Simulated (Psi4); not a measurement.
**A workflow on CH3Cl3Si (methyltrichlorosilane)**

Wanted: a series of 15 runs (PBE0-D4/def2-SVP, UPBE0-D4/def2-SVP) of CH3Cl3Si and its partners. 

The results are computed with Psi4 1.11.

## Step 1: The structure to begin with

CH3Cl3Si has 8 atoms, charge 0, and is taken as a singlet. SMILES: `C[Si](Cl)(Cl)Cl`. The coordinates come from a PBE0-D4/def2-TZVP relaxation.

Bond lengths: C1–Si2 1.841 Å, Si2–Cl3 2.039 Å, Si2–Cl4 2.039 Å, Si2–Cl5 2.039 Å, C1–H6 1.092 Å, C1–H7 1.092 Å, C1–H8 1.092 Å. Some angles: C1–Si2–Cl3 110.7°, C1–Si2–Cl4 110.7°, C1–Si2–Cl5 110.6°, Cl3–Si2–Cl4 108.3°, Cl3–Si2–Cl5 108.3°, Cl4–Si2–Cl5 108.3°, Si2–C1–H6 110.0°, Si2–C1–H7 110.0°, Si2–C1–H8 110.0°, H6–C1–H7 109.0°.

## Step 2: A single-point energy at PBE0-D4/def2-SVP (density fitting) (run 1)

calc.in reads:

```
memory 1.6 GB

molecule {
  0 1
  C     -1.37742137    -0.52836742     1.29654109
  Si     1.07506519     0.37397680    -0.99909820
  Cl     4.46050954    -1.20942472    -0.06349480
  Cl     0.12453295    -0.81163737    -4.53950010
  Cl     1.51404857     4.20086118    -1.08432485
  H     -1.59587371    -2.57985411     1.32432007
  H     -0.84716422     0.11546227     3.18381057
  H     -3.17965318     0.33108002     0.77629949
  units bohr
  symmetry c1
}


energy_value, wavefunction = energy('pbe0-d4/def2-SVP', return_wfn=True)
```

Launch:

```bash
$ psi4 -n 1 calc.in calc.out
```

calc.out, shortened:

```text
[...]
  Running in c1 symmetry.
[...]
  Nuclear repulsion =  440.297333754780766
[...]
  Multiplicity = 1
[...]
  Nalpha       = 37
  Nbeta        = 37
[...]
    Number of basis functions: 101
[...]
   @DF-RKS iter   1: -1708.81955962549955    9.11283e-02   6.06255e-03 ADIIS/DIIS
[...]
   @DF-RKS iter   7: -1709.01063842489748   -2.60385e-07   9.27252e-07 DIIS
[...]
    Orbital Energies [Eh]
    ---------------------
    Doubly Occupied:
       1A   -101.687436     2A   -101.687340     3A   -101.687330
       4A    -66.344627     5A    -10.248537     6A     -9.540440
       7A     -9.540399     8A     -9.540386     9A     -7.279167
      10A     -7.279150    11A     -7.279138    12A     -7.273039
      13A     -7.273034    14A     -7.273024    15A     -7.272931
      16A     -7.272916    17A     -7.272902    18A     -5.428452
      19A     -3.767122    20A     -3.767115    21A     -3.763407
      22A     -0.890599    23A     -0.850219    24A     -0.850203
      25A     -0.742982    26A     -0.542753    27A     -0.462807
      28A     -0.462805    29A     -0.423404    30A     -0.423400
      31A     -0.421459    32A     -0.368062    33A     -0.368058
      34A     -0.343309    35A     -0.343300    36A     -0.340055
[...]
  @DF-RKS Final Energy: -1709.01063842489748
   => Energetics <=
    Nuclear Repulsion Energy =            440.2973337547807660
    One-Electron Energy =               -3237.6229478178802310
    Two-Electron Energy =                1172.7048083141664847
    DFT Exchange-Correlation Energy =     -84.3808143728681870
    Empirical Dispersion Energy =          -0.0090183030965250
    VV10 Nonlocal Energy =                  0.0000000000000000
    Total Energy =                      -1709.0106384248974791
[...]
 Multipole Moments:
 ------------------------------------------------------------------------------------
     Multipole            Electronic (a.u.)      Nuclear  (a.u.)        Total (a.u.)
 ------------------------------------------------------------------------------------
 L = 1.  Multiply by 2.5417464519 to convert [e a0] to [Debye]
 Dipole X            :          5.2323331           -5.8010641           -0.5687310
 Dipole Y            :          1.9250281           -2.1345418           -0.2095137
 Dipole Z            :         -4.8976080            5.4298757            0.5322677
 Magnitude           :                                                    0.8066349
[...]
```

It took 11 s on 1 thread of Intel Xeon Platinum 8259CL at 2.50GHz (Skylake/Cascade Lake), shared host; peak memory 0.63 GiB.

## Step 3: The distorted shape: a single-point energy at PBE0-D4/def2-SVP (density fitting) (run 2)

ch3cl3si.dat reads:

```
memory 1.6 GB

molecule molecule1 {
  0 1
  C     -0.746236    -0.442401     0.688304
  Si     0.551564     0.035099    -0.526496
  Cl     2.343064    -0.802801    -0.031396
  Cl     0.048564    -0.592301    -2.399996
  Cl     0.783864     2.060199    -0.571596
  H     -0.844500    -1.365200     0.700800
  H     -0.465636    -0.101701     1.687004
  H     -1.699936     0.012399     0.413004
  units angstrom
  symmetry c1
}

set basis def2-SVP
set reference rks

result = energy('pbe0-d4')
print_variables()
```

Launch:

```bash
$ psi4 -i ch3cl3si.dat -o ch3cl3si.out -n 1
```

ch3cl3si.out, shortened:

```text
[...]
  Running in c1 symmetry.
[...]
  Nuclear repulsion =  441.162428275602679
[...]
  Multiplicity = 1
[...]
  Nalpha       = 37
  Nbeta        = 37
[...]
    Number of basis functions: 101
[...]
   @DF-RKS iter   1: -1708.77074840917021    1.65349e-01   6.43143e-03 DIIS/ADIIS
[...]
   @DF-RKS iter   8: -1708.98452176619480   -5.97856e-09   2.93827e-07 DIIS
[...]
    Orbital Energies [Eh]
    ---------------------
    Doubly Occupied:
       1A   -101.687786     2A   -101.687716     3A   -101.687022
       4A    -66.344522     5A    -10.233357     6A     -9.540808
       7A     -9.540777     8A     -9.540073     9A     -7.279525
      10A     -7.279520    11A     -7.278812    12A     -7.273419
      13A     -7.273415    14A     -7.273315    15A     -7.273304
      16A     -7.272708    17A     -7.272576    18A     -5.428430
      19A     -3.767099    20A     -3.767096    21A     -3.763359
      22A     -0.890927    23A     -0.850589    24A     -0.850154
      25A     -0.759895    26A     -0.545156    27A     -0.477893
      28A     -0.462747    29A     -0.430670    30A     -0.423458
      31A     -0.421784    32A     -0.368310    33A     -0.368162
      34A     -0.343786    35A     -0.343599    36A     -0.340217
[...]
  @DF-RKS Final Energy: -1708.98452176619480
   => Energetics <=
    Nuclear Repulsion Energy =            441.1624282756026787
    One-Electron Energy =               -3239.2058070662355931
    Two-Electron Energy =                1173.4978208953521062
    DFT Exchange-Correlation Energy =     -84.4299293559605246
    Empirical Dispersion Energy =          -0.0090345149532341
    VV10 Nonlocal Energy =                  0.0000000000000000
    Total Energy =                      -1708.9845217661948027
[...]
 Multipole Moments:
 ------------------------------------------------------------------------------------
     Multipole            Electronic (a.u.)      Nuclear  (a.u.)        Total (a.u.)
 ------------------------------------------------------------------------------------
 L = 1.  Multiply by 2.5417464519 to convert [e a0] to [Debye]
 Dipole X            :          5.2184508           -5.7848225           -0.5663718
 Dipole Y            :          1.7750439           -1.9820184           -0.2069745
 Dipole Z            :         -4.8976080            5.4278109            0.5302029
 Magnitude           :                                                    0.8029511
[...]
```

Wall time 14 s (1 thread of Intel Xeon Platinum 8259CL at 2.50GHz (Skylake/Cascade Lake), shared host); peak memory 0.64 GiB.

## Step 4: The distorted shape: the energy at PBE0-D4/def2-SVP (density fitting) (run 3)

ch3cl3si.in reads:

```
memory 1600 MB

molecule system {
  0 1
  C     -0.711561    -0.116772     0.683895
  Si     0.586239     0.360728    -0.530905
  Cl     2.377739    -0.477172    -0.035805
  Cl     0.083239    -0.266672    -2.404405
  Cl     0.818539     2.385828    -0.576005
  H     -0.844500    -1.365200     0.700800
  H     -0.430961     0.223928     1.682595
  H     -1.665261     0.338028     0.408595
  units angstrom
  symmetry c1
}

set basis def2-SVP
set reference rks

energy_value = energy("pbe0-d4")
```

Launch:

```bash
$ psi4 -i ch3cl3si.in -o ch3cl3si.out -n 1
```

ch3cl3si.out, shortened:

```text
[...]
  Running in c1 symmetry.
[...]
  Nuclear repulsion =  439.573715196644628
[...]
  Multiplicity = 1
[...]
  Nalpha       = 37
  Nbeta        = 37
[...]
    Number of basis functions: 101
[...]
   @DF-RKS iter   1: -1708.81343464634551    4.57928e-02   5.92283e-03 ADIIS/DIIS
[...]
   @DF-RKS iter   7: -1708.99931715670618   -2.25730e-07   9.97635e-07 DIIS
[...]
    Orbital Energies [Eh]
    ---------------------
    Doubly Occupied:
       1A   -101.688162     2A   -101.687085     3A   -101.687020
       4A    -66.345077     5A    -10.262458     6A     -9.541180
       7A     -9.540107     8A     -9.540077     9A     -7.279921
      10A     -7.278837    11A     -7.278833    12A     -7.273788
      13A     -7.273705    14A     -7.272718    15A     -7.272714
      16A     -7.272606    17A     -7.272593    18A     -5.428799
      19A     -3.767462    20A     -3.767460    21A     -3.763795
      22A     -0.890534    23A     -0.850536    24A     -0.849899
      25A     -0.732673    26A     -0.541623    27A     -0.463335
      28A     -0.453430    29A     -0.423703    30A     -0.422036
      31A     -0.409997    32A     -0.368149    33A     -0.367886
      34A     -0.343104    35A     -0.342825    36A     -0.340162
[...]
  @DF-RKS Final Energy: -1708.99931715670618
   => Energetics <=
    Nuclear Repulsion Energy =            439.5737151966446277
    One-Electron Energy =               -3236.2140253658258189
    Two-Electron Energy =                1171.9921003638232833
    DFT Exchange-Correlation Energy =     -84.3420797644839411
    Empirical Dispersion Energy =          -0.0090275868642141
    VV10 Nonlocal Energy =                  0.0000000000000000
    Total Energy =                      -1708.9993171567061836
[...]
 Multipole Moments:
 ------------------------------------------------------------------------------------
     Multipole            Electronic (a.u.)      Nuclear  (a.u.)        Total (a.u.)
 ------------------------------------------------------------------------------------
 L = 1.  Multiply by 2.5417464519 to convert [e a0] to [Debye]
 Dipole X            :          5.2507357           -5.8173085           -0.5665728
 Dipole Y            :          2.0909090           -2.2870905           -0.1961815
 Dipole Z            :         -4.9005792            5.4319415            0.5313623
 Magnitude           :                                                    0.8011478
[...]
```

Run time: 12 s. Hardware: 1 thread of Intel Xeon Platinum 8259CL at 2.50GHz (Skylake/Cascade Lake), shared host; peak memory 0.64 GiB.

Runs 4 to 14 aren't shown in full; the table further down has their settings and results.

(Continued in part 2 of 2.)
